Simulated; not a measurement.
# BaSn3Au: the cost of one run

Program: an electronic-structure code. Level of theory: DFT PBE, scalar-relativistic, plane waves, PAW. These are calculated values, not measurements.

**1. The system as given**

The structure is tetragonal, space group P4/mmm (No. 123). Conventional cell: a = 5.043 Å, b = 5.043 Å, c = 5.066 Å, α = 90.00°, β = 90.00°, γ = 90.00°. Around Ba (site symmetry 4/mmm) lie 12 Sn at 3.57 Å. Sn (site symmetry 4/mmm) has 2 Au at 2.53 Å in its first shell of neighbours. Around Sn (site symmetry mmm) lie 2 Au at 2.52 Å. Around Au (site symmetry 4/mmm) lie 6 Sn at 2.52 to 2.53 Å.

Coordinates:

```cif
data_structure
_symmetry_space_group_name_H-M 'P 1'
_symmetry_Int_Tables_number 1
_cell_length_a 5.0433
_cell_length_b 5.0433
_cell_length_c 5.0662
_cell_angle_alpha 90.000
_cell_angle_beta 90.000
_cell_angle_gamma 90.000
_cell_volume 128.86
loop_
_atom_site_label
_atom_site_type_symbol
_atom_site_fract_x
_atom_site_fract_y
_atom_site_fract_z
_atom_site_occupancy
Ba1 Ba 0.00000 0.00000 0.00000 1
Sn1 Sn 0.50000 0.50000 0.00000 1
Sn2 Sn 0.50000 0.00000 0.50000 1
Sn3 Sn 0.00000 0.50000 0.50000 1
Au1 Au 0.50000 0.50000 0.50000 1
```

This is candidate A: BaTiO3 type (P4/mmm, No. 123).

(A quick probe on a coarse mesh, which set the mesh and smearing, is not shown.)

**3. Coarse relaxation (candidate A)**

File input.yaml:

```yaml
crystal:
  lattice:
    - [5.0432806214, 0.0, 0.0]
    - [0.0, 5.0432806214, 0.0]
    - [0.0, 0.0, 5.0662286956]
  atoms:
    - { symbol: Ba, position: [0.0, 0.0, 0.0] }
    - { symbol: Sn, position: [0.5, 0.5, 0.0] }
    - { symbol: Sn, position: [0.5, 0.0, 0.5] }
    - { symbol: Sn, position: [0.0, 0.5, 0.5] }
    - { symbol: Au, position: [0.5, 0.5, 0.5] }
basis:
  ecutwfc: 420
kpoints:
  mp_grid: { grid: [4, 4, 4] }
hamiltonian:
  xc: pbe
scf:
  occupations: { method: gaussian, width: 0.1 }
  lower_state_search: "off"
output:
  forces: true
  stress: true
  eigenvalues: true
relax:
  adjacent_minimum: "off"
  f_tol: 0.04
  max_steps: 70
  cell: { stress_tol: 0.4 }
```

On the command line:

```sh
$ dft run input.yaml --threads 1 --pin off --max-ram 2560MiB --backend cpu --events-out ev --progress --plain --runs-dir out
```

What time and memory should one allow on 1 thread of Arm Neoverse V2, shared host?

About 51 s, with a peak of 0.47 GiB.
